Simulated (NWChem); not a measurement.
# C2H6O2Si (SMILES C=C[SiH](O)O) at 3 levels

Wanted: a comparison of 3 runs (HF/STO-3G, HF/3-21G, B3LYP/6-31G*) of C2H6O2Si. 

Program for the calculation: NWChem 7.3.0.

### 1 The structure to begin with

C2H6O2Si has 11 atoms, charge 0, and is taken as a singlet. SMILES: `C=C[SiH](O)O`. The shape is that of a PBE0-D4/def2-TZVP optimisation. This is one conformer, not always the lowest.

Bond lengths: C1–C2 1.331 Å, C2–Si3 1.850 Å, Si3–O4 1.645 Å, Si3–O5 1.645 Å, C1–H6 1.087 Å, C1–H7 1.086 Å, C2–H8 1.089 Å, Si3–H9 1.482 Å, O4–H10 0.958 Å, O5–H11 0.959 Å. Some angles: C1–C2–Si3 123.3°, C2–Si3–O4 105.0°, C2–Si3–O5 111.7°, O4–Si3–O5 113.0°, C1–C2–H8 118.3°, Si3–C2–H8 118.4°, C2–C1–H6 122.2°, C2–C1–H7 121.3°, C2–Si3–H9 113.5°, O4–Si3–H9 110.9°.

### 2 Energy and forces at HF/STO-3G (run 1)

test.nw

```
echo
start test
title "C2H6O2Si"
memory total 2200 mb

geometry units angstroms noautosym nocenter noautoz
  C        0.133800       0.759600       1.714500
  C       -0.503800      -0.137300       0.965800
  Si       0.063000      -0.640100      -0.721500
  O        1.383100       0.294100      -1.021800
  O       -1.126100      -0.452200      -1.842400
  H       -0.220800       1.047400       2.700600
  H        1.041400       1.242200       1.365000
  H       -1.408700      -0.593600       1.365700
  H        0.398700      -2.080100      -0.827700
  H        1.880500       0.108600      -1.819000
  H       -1.575900       0.394600      -1.858500
end

basis spherical bse
  * library STO-3G
end

scf
  thresh 1e-08
  maxiter 80
  print low
end

task scf gradient
```

The run is started by

```bash
nwchem test.nw > test.out
```

Log:

```text
[...]
  functions       =    35
[...]
  wavefunction    = RHF
[...]
         Total SCF energy =   -511.578410108866
      One-electron energy =  -1173.949158022431
      Two-electron energy =    429.175615315127
 Nuclear repulsion energy =    233.195132598438
        Time for solution =      3.8s
[...]
                         RHF ENERGY GRADIENTS
    atom               coordinates                        gradient
                 x          y          z           x          y          z
   1 C       0.252845   1.435436   3.239935    0.017650   0.024081   0.019311
   2 C      -0.952044  -0.259459   1.825097   -0.013190  -0.019070  -0.019478
   3 Si      0.119053  -1.209614  -1.363437   -0.005658   0.033587  -0.003029
   4 O       2.613680   0.555768  -1.930922    0.004312  -0.022117  -0.027851
   5 O      -2.128020  -0.854534  -3.481631   -0.003212   0.028973   0.015761
   6 H      -0.417251   1.979299   5.103394   -0.002793  -0.000492   0.002294
   7 H       1.967961   2.347418   2.579476    0.001589  -0.000563  -0.002549
   8 H      -2.662057  -1.121741   2.580799   -0.005004  -0.002633   0.002099
   9 H       0.753434  -3.930819  -1.564126    0.006874  -0.028643  -0.004302
  10 H       3.553630   0.205224  -3.437412   -0.006899   0.013542   0.024844
  11 H      -2.978019   0.745686  -3.512056    0.006330  -0.026666  -0.007098
[...]
```

It took 5.4 s on 1 thread of Intel Xeon Platinum 8259CL at 2.50GHz (Skylake/Cascade Lake), shared host; peak memory 0.099 GiB.

### 3 Energy and gradient at HF/3-21G (run 2)

c2h6o2si.nw

```
start c2h6o2si
title "C2H6O2Si hf"
memory stack 880 mb heap 220 mb global 1100 mb

geometry units angstroms noautosym nocenter noautoz
  C        0.133800       0.759600       1.714500
  C       -0.503800      -0.137300       0.965800
  Si       0.063000      -0.640100      -0.721500
  O        1.383100       0.294100      -1.021800
  O       -1.126100      -0.452200      -1.842400
  H       -0.220800       1.047400       2.700600
  H        1.041400       1.242200       1.365000
  H       -1.408700      -0.593600       1.365700
  H        0.398700      -2.080100      -0.827700
  H        1.880500       0.108600      -1.819000
  H       -1.575900       0.394600      -1.858500
end

basis spherical bse
  * library 3-21G
end

scf
  thresh 1e-08
  maxiter 80
  print medium
end

task scf gradient
```

The run is started by

```bash
nwchem c2h6o2si.nw > c2h6o2si.out
```

Log:

```text
[...]
  functions       =    61
[...]
  wavefunction    = RHF
[...]
         Total SCF energy =   -515.166441528979
      One-electron energy =  -1174.506991770919
      Two-electron energy =    426.145417643502
 Nuclear repulsion energy =    233.195132598438
        Time for solution =      4.2s
[...]
                         RHF ENERGY GRADIENTS
    atom               coordinates                        gradient
                 x          y          z           x          y          z
   1 C       0.252845   1.435436   3.239935    0.000873   0.002105   0.002613
   2 C      -0.952044  -0.259459   1.825097    0.005912  -0.007301  -0.020246
   3 Si      0.119053  -1.209614  -1.363437   -0.001161   0.028757  -0.017770
   4 O       2.613680   0.555768  -1.930922   -0.010563  -0.006001   0.008893
   5 O      -2.128020  -0.854534  -3.481631    0.008803  -0.008911   0.009013
   6 H      -0.417251   1.979299   5.103394   -0.003239   0.002381   0.007678
   7 H       1.967961   2.347418   2.579476    0.007497   0.003946  -0.002411
   8 H      -2.662057  -1.121741   2.580799   -0.006540  -0.003082   0.002705
   9 H       0.753434  -3.930819  -1.564126   -0.000147  -0.002482  -0.001779
  10 H       3.553630   0.205224  -3.437412   -0.010988  -0.006678   0.003614
  11 H      -2.978019   0.745686  -3.512056    0.009552  -0.002733   0.007689
[...]
```

It took 6 s on 1 thread of Intel Xeon Platinum 8259CL at 2.50GHz (Skylake/Cascade Lake), shared host; peak memory 0.099 GiB.

### 4 Energy and gradient at B3LYP/6-31G(d) (Cartesian functions) (run 3)

mymol.nw

```
start mymol
title "C2H6O2Si"
memory stack 880 mb heap 220 mb global 1100 mb
charge 0

geometry units angstrom noautosym nocenter noautoz
C     0.133800    0.759600    1.714500
C    -0.503800   -0.137300    0.965800
Si    0.063000   -0.640100   -0.721500
O     1.383100    0.294100   -1.021800
O    -1.126100   -0.452200   -1.842400
H    -0.220800    1.047400    2.700600
H     1.041400    1.242200    1.365000
H    -1.408700   -0.593600    1.365700
H     0.398700   -2.080100   -0.827700
H     1.880500    0.108600   -1.819000
H    -1.575900    0.394600   -1.858500
end

basis cartesian
* library 6-31G*
end

dft
xc b3lyp
mult 1
grid fine
convergence energy 1e-08
maxiter 100
mulliken
print low
end

task dft gradient
```

The run is started by

```bash
nwchem mymol.nw > mymol.out
```

Log:

```text
[...]
 d= 0,ls=0.0,diis     1   -519.7261103917 -7.53D+02  1.43D-02  1.01D+00     4.1
[...]
 d= 0,ls=0.0,diis    11   -519.8219231495 -7.67D-11  7.55D-08  9.62D-11    35.2
         Total DFT energy =     -519.821923149534
      One electron energy =    -1178.886575799314
           Coulomb energy =      477.185734319688
    Exchange-Corr. energy =      -51.316214268346
 Nuclear repulsion energy =      233.195132598438
[...]
      Total Density - Mulliken Population Analysis
     ---------------------------------------------
    Atom       Charge   Shell Charges
 -----------   ------   -------------------------------------------------------
    1 C    6     6.31   1.99  0.71  2.04  0.59  0.96  0.01
    2 C    6     6.28   1.99  0.70  2.06  0.60  0.93  0.00
    3 Si  14    13.22   2.00  1.99  5.96  0.97  1.63  0.10  0.30  0.27
    4 O    8     8.70   1.99  0.90  2.96  0.91  1.90  0.04
    5 O    8     8.68   1.99  0.90  2.95  0.90  1.90  0.04
    6 H    1     0.86   0.53  0.33
    7 H    1     0.83   0.53  0.30
    8 H    1     0.85   0.53  0.33
    9 H    1     1.11   0.52  0.60
   10 H    1     0.58   0.47  0.11
[...]
                         DFT ENERGY GRADIENTS
    atom               coordinates                        gradient
                 x          y          z           x          y          z
   1 C       0.252845   1.435436   3.239935   -0.003505  -0.005076  -0.004432
   2 C      -0.952044  -0.259459   1.825097    0.004214   0.005088   0.003065
   3 Si      0.119053  -1.209614  -1.363437   -0.000839   0.007971  -0.006317
   4 O       2.613680   0.555768  -1.930922   -0.005701  -0.009059  -0.005285
   5 O      -2.128020  -0.854534  -3.481631    0.005539   0.007154   0.008964
   6 H      -0.417251   1.979299   5.103394   -0.000097  -0.001126  -0.002043
   7 H       1.967961   2.347418   2.579476   -0.001181  -0.001095  -0.000286
   8 H      -2.662057  -1.121741   2.580799    0.001735   0.000840  -0.000767
   9 H       0.753434  -3.930819  -1.564126    0.000367   0.000888   0.000194
  10 H       3.553630   0.205224  -3.437412   -0.004258   0.002028   0.007178
  11 H      -2.978019   0.745686  -3.512056    0.003727  -0.007613  -0.000272
[...]
```

Run time: 44 s. Hardware: 1 thread of Intel Xeon Platinum 8259CL at 2.50GHz (Skylake/Cascade Lake), shared host; peak memory 0.13 GiB.

### 5 All runs side by side

| run | level | Cartesian functions | iteration cap | energy (Eh) | largest force (eV/Å) | wall time |
| --- | --- | --- | --- | --- | --- | --- |
| 1 | HF/STO-3G | no | 80 | -511.578410 | 1.842 | 5.4 s |
| 2 | HF/3-21G | no | 80 | -515.166442 | 1.739 | 6 s |
| 3 | B3LYP/6-31G* (Cartesian functions) | yes | 100 | -519.821923 | 0.655 | 44 s |

### 6 Summary of results

| quantity | value |
| --- | --- |
| run 3: total energy | -519.82192 Eh |
| run 3: largest force on an atom | 0.655 eV/Å |

In words: In run 1 the basis is minimal, so the values are rough. All runs together took 56 s, the longest 44 s.
